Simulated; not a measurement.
# CdIn2: one candidate structure

Aim: relax CdIn2 from this start, MoSi2 (C11b) type (I4/mmm, No. 139), and see where it ends.

Method: DFT PBE, scalar-relativistic, plane waves, PAW.

## Step 1: Starting point

The structure is tetragonal, space group I4/mmm (No. 139). The conventional cell has a = 3.845 Å, b = 3.845 Å, c = 9.433 Å, α = 90.00°, β = 90.00°, γ = 90.00°. Cd (site symmetry 4/mmm) is surrounded by 10 In at 3.13 to 3.16 Å. In (site symmetry 4mm) has 5 In at 3.11 to 3.16 Å and 5 Cd at 3.13 to 3.16 Å as nearest neighbours.

As a file:

```
Cd In
1.0
    -1.92259    1.92259    4.71635
     1.92259   -1.92259    4.71635
     1.92259    1.92259   -4.71635
Cd In
1 2
Cartesian
  0.0000 0.0000 0.0000
  0.0000 0.0000 6.2728
  0.0000 0.0000 3.1600
```

## Step 2: Quick check of gap, pressure and forces

Input file input.yaml:

```yaml
crystal:
  lattice:
    - [-1.9225902922, 1.9225902922, 4.7163543105]
    - [1.9225902922, -1.9225902922, 4.7163543105]
    - [1.9225902922, 1.9225902922, -4.7163543105]
  atoms:
    - { symbol: Cd, position: [0.0, 0.0, 0.0] }
    - { symbol: In, position: [0.665, 0.665, 0.0] }
    - { symbol: In, position: [0.335, 0.335, 0.0] }
basis:
  ecutwfc: 420
kpoints:
  mp_grid: { grid: [6, 6, 6] }
hamiltonian:
  xc: pbe
scf:
  occupations: { method: gaussian, width: 0.1 }
  lower_state_search: "off"
output:
  forces: true
  stress: true
  eigenvalues: true
```

Started as:

```bash
> dft run input.yaml --threads 1 --pin off --max-ram 2560MiB --backend cpu --events-out ev --progress --plain --runs-dir out
```

Log (excerpt; [...] marks lines left out):

```text
[...]
SCF converged after 6 iterations
Free energy (F): -19449.922283 eV
[...]
E sigma→0 (E₀):  -19449.919585 eV
Entropy (-TS):   -0.005395 eV (-1.798 meV/atom)
Fermi energy:    12.392071 eV
[...]
--- Forces (eV/Å), atoms counted from 1 ---
  atom   1  Cd     0.00000000     0.00000000     0.00000000
  atom   2  In     0.00000000    -0.00000000     0.06643425
  atom   3  In     0.00000000     0.00000000    -0.06643425
[...]
--- Stress (GPa, compression-positive) ---
        6.292637      -0.000000      -0.000000
       -0.000000       6.292637      -0.000000
        0.000000       0.000000       6.590979
  P = ⅓ Tr σ = 6.3921 GPa (63.921 kbar)
--- Band table (eV; the first three rows and the last of 30) ---
  k-point 0: bands = ["-90.5220", "-51.5748", "-51.5747", "-51.5747", "-2.3359", "-2.3140", "-2.2267", "-2.1881", "-2.1881", "-2.1759", "-2.1033", "-2.1033", "-2.0891", "-1.9554", "2.6329", "3.3969", "3.4479", "3.5610", "3.5610", "3.6479", "10.1925", "10.6700", "14.9966", "14.9966", [...]
[...]
```

Wall time 2.8 s (1 thread of Arm Neoverse V1, shared host); peak memory 0.35 GiB.

From the probe: pressure 6.4 GPa, largest force 0.07 eV/Å, gap on this mesh none (metal). With stress or forces this large, a rough relaxation on a coarse mesh goes ahead of the careful one.

## Step 3: Coarse relaxation

input.yaml: that of step 2 with these lines changed.

```diff
@@ -22 +22,6 @@
   eigenvalues: true
+relax:
+  adjacent_minimum: "off"
+  f_tol: 0.04
+  max_steps: 70
+  cell: { stress_tol: 0.4 }
```

Started as:

```bash
> dft run input.yaml --threads 1 --pin off --max-ram 2560MiB --backend cpu --events-out ev --progress --plain --runs-dir out
```

Log:

```text
Warning: RAYON_NUM_THREADS=1 ignored (pool sized by the plan → 1); use --threads N
basis.fft_grid_basis auto: the FFT boxes are laid along the combinations [[1, 0, 1], [0, 1, 1], [0, 0, 1]] of the cell's own vectors, 3.845, 3.845 and 5.444 Å long. The dense box has 27×27×40 points. Along the cell's own vectors, as sized, it would have 40×40×40, 2.19 times as many. Of the 16 symmetry operations that the crystal satisfies within crystal.symmetry.tolerance (time reversal apart; of a slab, those that keep its plane) the dense box along the cell's own vectors carries 16, and the one as laid loses 12 of those. basis.fft_grid_basis: typed keeps the cell's own vectors: state it where this run's energies or levels are differenced outside the engine with another run's, or held beside a run that keeps those vectors.
Engine: dft, aarch64-unknown-linux-gnu
Pseudopotentials: kind: paw
Pseudopotential: Cd, paw, valence charge 20, recommended cutoff 420 eV (normal), Cd.paw
Pseudopotential: In, paw, valence charge 13, recommended cutoff 420 eV (normal), In.paw
Functional definition: PBE
  parameter kappa = 0.804
  parameter beta = 0.06672455060314922
  exchange = pbe_x(kappa = kappa, mu = beta*pi^2/3)
  correlation = pbe_c(beta = beta)
Crystal: 3 atoms, lattice volume = 69.733 Å³
Basis set: ecut = 420 eV, 1371 PW (Γ), FFT grids on a1+a3, a2+a3, a3, exchange–correlation on 54×54×80 points (8 copies of the dense FFT grid, shifted against one another)
Bands: 28, of which v1, the nominal top of the filled ones, is band 23 counted from 1 (22 counted from 0)
Symmetry: 16 space group operations
Space group: I4/mmm (ITA 139), of the structure as read, at distance tolerance 4.1e-5 Å
k-points: 30 of 216
Non-local potential: Cd, projectors of the file, l = 0: 3, l = 1: 2, l = 2: 2, l = 3: 1
Non-local potential: In, projectors of the file, l = 0: 2, l = 1: 2, l = 2: 2, l = 3: 2
PAW form: soft (Blöchl's): semilocal exchange-correlation on the pseudo side does not see the compensation charge
PAW one-centre angular grid: Cd, 590 points (default); XC on 64 Gauss nodes
PAW one-centre angular grid: In, 590 points (default); XC on 64 Gauss nodes
Initial density: superposition of atomic densities (neutral atoms: chi_scale 0, normalization atom), corrected by the library's trained network
Initial wavefunctions: pseudopotential atomic-orbital guess
Functional: x = pbe(κ = 0.804, μ = 0.2195149727645171), c = pbe(β = 0.06672455060314922)
SCF iter   1: F=—  HF=-19449.922199 eV  |F-HF|=—  |Δ(HF+E_count)|=         —  Δρ=1.18e-3  dr2=2.14e-3  ethr=1.77e-3  ⟨swp⟩=6.2  Hψ=3354  notcnv=0
preconditioner: auto → Kerker (q_TF=auto, 2.546 Å⁻¹)  [metal: Δε(μ)=0.066 eV  Ē_g=14.502 eV  σ=0.100 eV  W_gap=0.36  n_scr=14 (ndim 8)  ℏωp=27.4 eV  f_vac=0.000  D(μ)=1.09/eV (n_scr^D=2)]
SCF iter   2: F=—  HF=-19449.922447 eV  |F-HF|=—  |Δ(HF+E_count)|=   2.48e-4  Δρ=7.93e-4  dr2=9.77e-4  ethr=4.66e-6  ⟨swp⟩=2.9  Hψ=1662  notcnv=0
SCF iter   3: F=—  HF=-19449.922288 eV  |F-HF|=—  |Δ(HF+E_count)|=   1.59e-4  Δρ=1.40e-4  dr2=3.11e-5  ethr=2.12e-6  ⟨swp⟩=2.2  Hψ=981  notcnv=0
SCF iter   4: F=—  HF=-19449.922283 eV  |F-HF|=—  |Δ(HF+E_count)|=   4.88e-6  Δρ=5.73e-5  dr2=2.41e-6  ethr=6.75e-8  ⟨swp⟩=2.1  Hψ=963  notcnv=0
SCF iter   5: F=—  HF=-19449.922283 eV  |F-HF|=—  |Δ(HF+E_count)|=   1.24e-7  Δρ=2.77e-5  dr2=4.39e-7  ethr=5.24e-9  ⟨swp⟩=2.0  Hψ=1464  notcnv=0
SCF iter   6: F=-19449.922283 eV  HF=-19449.922283 eV  |F-HF|=7.85e-9  |Δ(HF+E_count)|=   7.12e-8  Δρ=7.15e-6  dr2=5.43e-8  ethr=2.17e-10  ⟨swp⟩=7.1  Hψ=3540  notcnv=0
SCF 1 converged in 6 iterations: F = -19449.922283 eV  dr2 = 5.43e-8
relax step   1: F+E_penalty+E_count = -19449.92228299 eV  Δ(F+E_penalty+E_count) = +0.000e0 eV  max|allowed force component| = 6.643e-2 eV/Å  Δτ_max = 0.0000 Å  P = +6.392 GPa  Ω = 69.733 Å³  (6 SCF iters, dr2 threshold 1.00e-7 eV, accepted)
Crystal: 3 atoms, lattice volume = 80.245 Å³
Basis set: ecut = 420 eV, 1621 PW (Γ), FFT grids on a1+a3, a2+a3, a3, exchange–correlation on 54×54×80 points (8 copies of the dense FFT grid, shifted against one another)
Initial density: handed on by an earlier stage of this run
Initial wavefunctions: those handed on with the density
iter 1 solved again at ethr=4.89e-5 eV; its pass at ethr=3.10e-3 eV (dr2=2.25e-2 eV) is discarded
SCF iter   1: F=—  HF=-19450.089139 eV  |F-HF|=—  |Δ(HF+E_count)|=         —  Δρ=4.36e-3  dr2=2.22e-2  ethr=4.89e-5  ⟨swp⟩=1.1  Hψ=4964  notcnv=0
preconditioner: auto → Resta (q_TF=auto, 2.487 Å⁻¹)  ε∞=4.3  [insulator: Δε(μ)=0.124 eV  Ē_g=14.013 eV  σ=0.100 eV  W_gap=0.62  n_scr=22 (ndim 8)  ℏωp=25.6 eV  f_vac=0.000  D(μ)=0.67/eV (n_scr^D=0)  ε∞_Penn≈4.3]
SCF iter   2: F=—  HF=-19450.083293 eV  |F-HF|=—  |Δ(HF+E_count)|=   5.85e-3  Δρ=1.93e-3  dr2=3.77e-3  ethr=4.83e-5  ⟨swp⟩=2.0  Hψ=1008  notcnv=0
SCF iter   3: F=—  HF=-19450.082496 eV  |F-HF|=—  |Δ(HF+E_count)|=   7.97e-4  Δρ=7.61e-4  dr2=4.72e-4  ethr=8.21e-6  ⟨swp⟩=2.6  Hψ=1412  notcnv=0
SCF iter   4: F=—  HF=-19450.082473 eV  |F-HF|=—  |Δ(HF+E_count)|=   2.31e-5  Δρ=1.51e-4  dr2=1.43e-5  ethr=1.03e-6  ⟨swp⟩=2.0  Hψ=1104  notcnv=0
SCF iter   5: F=—  HF=-19450.082506 eV  |F-HF|=—  |Δ(HF+E_count)|=   3.36e-5  Δρ=3.09e-5  dr2=4.64e-7  ethr=3.12e-8  ⟨swp⟩=2.4  Hψ=1448  notcnv=0
SCF iter   6: F=-19450.082507 eV  HF=-19450.082507 eV  |F-HF|=2.43e-8  |Δ(HF+E_count)|=   2.51e-7  Δρ=7.77e-6  dr2=2.67e-8  ethr=6.52e-10  ⟨swp⟩=5.3  Hψ=3261  notcnv=0
SCF 2 converged in 6 iterations: F = -19450.082507 eV  dr2 = 2.67e-8
relax step   2: F+E_penalty+E_count = -19450.08250672 eV  Δ(F+E_penalty+E_count) = -1.602e-1 eV  max|allowed force component| = 2.490e-3 eV/Å  Δτ_max = 0.0099 Å  P = -0.460 GPa  Ω = 80.245 Å³  energy of the carried Pulay correction = -3.086e-3 eV  (6 SCF iters, dr2 threshold 3.00e-7 eV, accepted)
Crystal: 3 atoms, lattice volume = 79.436 Å³
Basis set: ecut = 420 eV, 1533 PW (Γ), FFT grids on a1+a3, a2+a3, a3, exchange–correlation on 54×54×80 points (8 copies of the dense FFT grid, shifted against one another)
iter 1 solved again at ethr=2.24e-7 eV; its pass at ethr=3.10e-3 eV (dr2=1.03e-4 eV) is discarded
SCF iter   1: F=—  HF=-19450.084523 eV  |F-HF|=—  |Δ(HF+E_count)|=         —  Δρ=2.72e-4  dr2=1.01e-4  ethr=2.24e-7  ⟨swp⟩=3.0  Hψ=4790  notcnv=0
preconditioner: auto → Resta (q_TF=auto, 2.491 Å⁻¹)  ε∞=4.4  [insulator: Δε(μ)=0.185 eV  Ē_g=13.968 eV  σ=0.100 eV  W_gap=0.78  n_scr=22 (ndim 8)  ℏωp=25.7 eV  f_vac=0.000  D(μ)=0.50/eV (n_scr^D=0)  ε∞_Penn≈4.4]
SCF iter   2: F=—  HF=-19450.084515 eV  |F-HF|=—  |Δ(HF+E_count)|=   8.15e-6  Δρ=1.29e-4  dr2=1.89e-5  ethr=2.20e-7  ⟨swp⟩=2.0  Hψ=1020  notcnv=0
SCF iter   3: F=—  HF=-19450.084511 eV  |F-HF|=—  |Δ(HF+E_count)|=   4.26e-6  Δρ=4.57e-5  dr2=2.08e-6  ethr=4.10e-8  ⟨swp⟩=2.3  Hψ=1080  notcnv=0
SCF iter   4: F=-19450.084511 eV  HF=-19450.084511 eV  |F-HF|=4.00e-11  |Δ(HF+E_count)|=   2.27e-7  Δρ=1.12e-5  dr2=7.84e-8  ethr=6.52e-10  ⟨swp⟩=6.4  Hψ=3436  notcnv=0
SCF 3 converged in 4 iterations: F = -19450.084511 eV  dr2 = 7.84e-8
relax step   3: F+E_penalty+E_count = -19450.08451071 eV  Δ(F+E_penalty+E_count) = -2.004e-3 eV  max|allowed force component| = 7.297e-4 eV/Å  Δτ_max = 0.0005 Å  P = -0.127 GPa  Ω = 79.436 Å³  energy of the carried Pulay correction = -2.873e-3 eV  (4 SCF iters, dr2 threshold 3.00e-7 eV, accepted)
Initial wavefunctions: pseudopotential atomic-orbital guess (no wavefunctions were taken with the density)
iter 1 solved again at ethr=3.57e-8 eV; its pass at ethr=3.10e-3 eV (dr2=1.64e-5 eV) is discarded
SCF iter   1: F=—  HF=-19450.086654 eV  |F-HF|=—  |Δ(HF+E_count)|=         —  Δρ=2.30e-4  dr2=7.81e-6  ethr=3.57e-8  ⟨swp⟩=3.3  Hψ=5504  notcnv=0
preconditioner: auto → Resta (q_TF=auto, 2.491 Å⁻¹)  ε∞=4.4  [insulator: Δε(μ)=0.184 eV  Ē_g=13.973 eV  σ=0.100 eV  W_gap=0.78  n_scr=22 (ndim 8)  ℏωp=25.7 eV  f_vac=0.000  D(μ)=0.50/eV (n_scr^D=0)  ε∞_Penn≈4.4]
SCF iter   2: F=—  HF=-19450.086683 eV  |F-HF|=—  |Δ(HF+E_count)|=   2.87e-5  Δρ=1.08e-4  dr2=1.68e-6  ethr=1.70e-8  ⟨swp⟩=2.0  Hψ=1332  notcnv=0
SCF iter   3: F=—  HF=-19450.086694 eV  |F-HF|=—  |Δ(HF+E_count)|=   1.09e-5  Δρ=2.67e-5  dr2=1.23e-7  ethr=3.65e-9  ⟨swp⟩=3.0  Hψ=1424  notcnv=0
SCF iter   4: F=—  HF=-19450.086694 eV  |F-HF|=—  |Δ(HF+E_count)|=   8.65e-8  Δρ=2.85e-6  dr2=2.74e-9  ethr=2.68e-10  ⟨swp⟩=2.8  Hψ=1516  notcnv=0
SCF iter   5: F=-19450.086694 eV  HF=-19450.086694 eV  |F-HF|=3.64e-12  |Δ(HF+E_count)|=  3.60e-10  Δρ=5.68e-7  dr2=2.33e-10  ethr=4.17e-12  ⟨swp⟩=4.4  Hψ=2756  notcnv=0
SCF 4 converged in 5 iterations: F = -19450.086694 eV  dr2 = 2.33e-10
relax step   4: F+E_penalty+E_count = -19450.08669407 eV  Δ(F+E_penalty+E_count) = -2.183e-3 eV  max|allowed force component| = 7.546e-4 eV/Å  Δτ_max = 0.0000 Å  P = -0.151 GPa  Ω = 79.436 Å³  stress off target by 1.75e-1 GPa  SCF on the basis re-selected at this cell (its energy is not comparable with the rows above)  (5 SCF iters)
basis re-selected at this cell: Δ(F+E_penalty+E_count) = -2.183e-3 eV, ΔP = -0.025 GPa vs the last step (what re-selecting the basis moved, of the pressure what is left beyond the Pulay correction that the steps carried, after the strain that the cell walked since its last selection, with what the two solves' SCF thresholds leave and, on support functions, any second-order correction that the steps lacked; it is no measure of the basis error at this ecutwfc). This SCF's stress stands 1.75e-1 GPa from its target on what of the cell is left free (relax.cell.stress_tol is 4.00e-1 GPa) and its largest allowed force component is 7.55e-4 eV/Å (relax.f_tol is 4.00e-2 eV/Å): within both
SCF converged after 5 iterations
Free energy (F): -19450.086694 eV
Harris-Foulkes:  -19450.086694 eV  (|F-HF|=3.64e-12)
Internal energy: -19450.084211 eV  (E = F + TS)
E sigma→0 (E₀):  -19450.085453 eV
Entropy (-TS):   -0.002483 eV (-0.828 meV/atom)
Fermi energy:    10.397089 eV
--- Per-component energies (eV) ---
  E_band       = -513.129336
  E_kinetic    = 986.460246
  E_local      = -5648.054767  (includes V_loc(G=0)·N_el)
  E_nonlocal   = 764.265940
  E_hartree    = 2471.054601
  E_xc         = -608.312423
  E_vxc        = -420.989660  (∫ρ·V_xc dr)
  E_paw        = -12386.664596  (= ΣΔE_a)
  E_vpaw       = -1136.921216  (= ΣTr[D̂ρ^β])
  E_aug_tail   = 0.000066  (compensation charges beyond the density's cutoff)
  E_ewald      = -5028.833279
  E_smearing   = -0.002483  (= −TS)
  E_closure    = -0.000000  (closes the sum)
  Σ components = -19450.086694   (vs F -19450.086694, Δ=0.00e0)
--- Forces (eV/Å), atoms counted from 1 ---
  atom   1  Cd     0.00000000     0.00000000     0.00000000
  atom   2  In     0.00000000     0.00000000     0.00075458
  atom   3  In     0.00000000     0.00000000    -0.00075458
  max |Σ_I F_I| component: 6.94e-18 eV/Å
--- Stress (GPa, compression-positive) ---
       -0.175323       0.000000       0.000000
        0.000000      -0.175323       0.000000
        0.000000       0.000000      -0.103182
  P = ⅓ Tr σ = -0.1513 GPa (-1.513 kbar)
--- Band table (eV; the first three rows and the last of 30) ---
  k-point 0: bands = ["-92.3045", "-53.3580", "-53.3580", "-53.3557", "-4.1774", "-4.1703", "-4.0904", "-4.0775", "-4.0775", "-4.0571", "-4.0057", "-4.0057", "-3.9993", "-3.9080", "1.5045", "1.7291", "1.7356", "1.8133", "1.8133", "1.8667", "8.1816", "8.7894", "12.6019", "12.7569", "12.7569", "13.2397", "13.4466", "13.4466"]
  k-point 1: bands = ["-92.3045", "-53.3581", "-53.3581", "-53.3557", "-4.2032", "-4.1475", "-4.1058", "-4.1008", "-4.0712", "-4.0352", "-4.0219", "-4.0023", "-3.9689", "-3.8956", "1.6970", "1.7814", "1.7920", "1.7948", "1.7962", "2.1746", "8.5424", "9.3377", "10.1219", "10.5133", "11.2943", "11.9599", "15.9653", "16.3692"]
  k-point 2: bands = ["-92.3045", "-53.3583", "-53.3583", "-53.3557", "-4.2347", "-4.1212", "-4.1067", "-4.0992", "-4.0548", "-4.0356", "-4.0209", "-3.9948", "-3.9673", "-3.8852", "1.6402", "1.7430", "1.7772", "1.7945", "1.9003", "3.8950", "7.7368", "8.8868", "9.7769", "10.3292", "10.9259", "10.9834", "11.1706", "17.2169"]
  k-point 29: bands = ["-92.3045", "-53.3580", "-53.3580", "-53.3557", "-4.2309", "-4.1930", "-4.1568", "-4.1433", "-4.1433", "-3.9846", "-3.9362", "-3.9362", "-3.9215", "-3.9137", "1.7104", "1.7297", "1.8408", "1.8408", "1.8658", "2.9176", "3.6998", "11.0488", "11.0488", "11.2625", "15.3166", "15.4062", "17.3034", "17.8674"]
--- Relaxed structure (3 steps of the walk, 3 accepted, 1 SCFs on fresh bases) ---
  F+E_penalty+E_count = -19450.08669407 eV   max|allowed force component| = 7.546e-4 eV/Å   (the final SCF, on the basis selected at the relaxed cell)
  cell:  # Å, volume = 79.4360 Å³
    - [-2.0067508666326024, 2.0067508666326024, 4.931402590491785]
    - [2.0067508666326024, -2.0067508666326024, 4.931402590491785]
    - [2.0067508666326024, 2.0067508666326024, -4.931402590491785]
  atoms:
    - { symbol: Cd, position: [1.28905853594079e-34, -4.431117947222347e-35, -2.4208645585169986e-34] }
    - { symbol: In, position: [0.6660990176743505, 0.6660990176743505, 5.115780963388133e-35] }
    - { symbol: In, position: [0.3339009823256496, 0.3339009823256496, 6.721260800266343e-35] }
```

It took 13 s on 1 thread of Arm Neoverse V1, shared host; peak memory 0.37 GiB.

Step by step:

| step | E - E(step 1) (eV/cell) | largest force component (eV/Å) | pressure (GPa) | volume (Å³) |
| --- | --- | --- | --- | --- |
| 1 | 0.0000 | 0.0664 | 6.39 | 69.73 |
| 2 | -0.1602 | 0.0025 | -0.46 | 80.24 |
| 3 | -0.1622 | 0.0007 | -0.13 | 79.44 |
| 4 | -0.1644 | 0.0008 | -0.15 | 79.44 |

Step 1 is the start. Step 4 repeats the geometry before it on a plane-wave basis chosen anew for that cell, so its energy need not be comparable with the rows above.

Lengths and angles in the start's conventional setting:

|  | before | after | change |
| --- | --- | --- | --- |
| a (Å) | 3.845 | 4.014 | +4.4 % |
| b (Å) | 3.845 | 4.014 | +4.4 % |
| c (Å) | 9.433 | 9.863 | +4.6 % |
| volume (Å³/atom) | 23.24 | 26.48 | +13.9 % |
| shortest distance (Å) | 3.113 | 3.276 | +5.3 % |
| space group (0.01 Å) | I4/mmm | I4/mmm | same |

Forces and stress were held to the start's 16 operations: a distortion of lower symmetry was not tested.

(Part 1 of 2 ends here.)
